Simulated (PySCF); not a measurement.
**RbLi (SMILES [Li][Rb]) at revPBE/def2-TZVPP (core potential)**

Aim: the energy change on altering one bond length of RbLi at revPBE/def2-TZVPP (core potential), from 2 runs. The job is set up through a Python script.

The calculation is run with PySCF 2.14.0.

2 further runs of the same task are left out: 2 set aside as unsound or not needed.

## (1) Starting point

RbLi: 2 atoms, total charge 0, spin state singlet. SMILES: `[Li][Rb]`. Geometry: relaxed at PBE0-D4/def2-TZVP.

Bond lengths: Li1–Rb2 3.553 Å.

## (2) A single-point energy at revPBE/def2-TZVPP (core potential)

input.py

```python
# LiRb
from pyscf import gto, dft

mol = gto.M(
    atom='''
Li   0.000000   0.000000  -0.201360
Rb   0.000000   0.000000   3.351730
''',
    spin=0,
    charge=0,
    ecp={'Rb': 'def2-svp'},
    verbose=3,
    basis='def2-tzvpp',
    max_memory=1860,
)

mf = dft.RKS(mol)
mf.xc = 'revpbe'
mf.conv_tol = 1e-10
mf.grids.level = 5
mf.kernel()
if not mf.converged:
    mf = mf.newton().run(mf.mo_coeff, mf.mo_occ)

e_final = mf.e_tot
print(f'total energy: {e_final:.8f} hartree')
```

Command:

```bash
$ OMP_NUM_THREADS=1 python input.py
```

What it wrote:

```text
converged SCF energy = -31.6197043152316
total energy: -31.61970432 hartree
```

Run time: 5.4 s. Hardware: 1 thread of AMD EPYC (Zen 3), shared host; peak memory 0.28 GiB.

## (3) The distorted shape

calc.py

```python
from pyscf import gto, dft

system = gto.M(
    atom='''
Li     0.000000     0.000000    -1.387758
Rb     0.000000     0.000000     6.333852
''',
    spin=0,
    basis='def2-tzvpp',
    unit='bohr',
    verbose=3,
    ecp={'Rb': 'def2-svp'},
    max_memory=1860,
)

ks = dft.RKS(system)
ks.xc = 'revpbe'
ks.grids.level = 5
ks.conv_tol = 1e-10
ks.kernel()
if not ks.converged:
    ks = ks.newton().run(ks.mo_coeff, ks.mo_occ)

energy = ks.e_tot
print('E(%s) = %.9f' % ('REVPBE', energy))
```

Command:

```bash
$ OMP_NUM_THREADS=1 python calc.py
```

What it wrote:

```text
converged SCF energy = -31.6171672682614
E(REVPBE) = -31.617167268
```

It took 6.3 s on 1 thread of AMD EPYC (Zen 3), shared host; peak memory 0.28 GiB.

## (4) What came out

Level: revPBE/def2-TZVPP (core potential).

| quantity | value |
| --- | --- |
| first shape: total energy | -31.61970 Eh |
| first shape: dipole moment | 3.64 D |
| first shape: HOMO energy | -2.72 eV |
| first shape: LUMO energy | -1.63 eV |
| first shape: HOMO–LUMO gap | 1.08 eV |
| distorted shape: total energy | -31.61717 Eh |
| distorted shape: dipole moment | 4.06 D |
| distorted shape: HOMO energy | -2.64 eV |
| distorted shape: LUMO energy | -1.78 eV |
| distorted shape: HOMO–LUMO gap | 0.86 eV |
| energy change with the Li1–Rb2 bond stretched from 3.553 to 4.086 Å | 0.069 eV |

With the Li1–Rb2 bond stretched from 3.553 to 4.086 Å the energy rises by 0.07 eV (1.6 kcal/mol). The first shape isn't relaxed at this level, so the change isn't measured from a minimum.
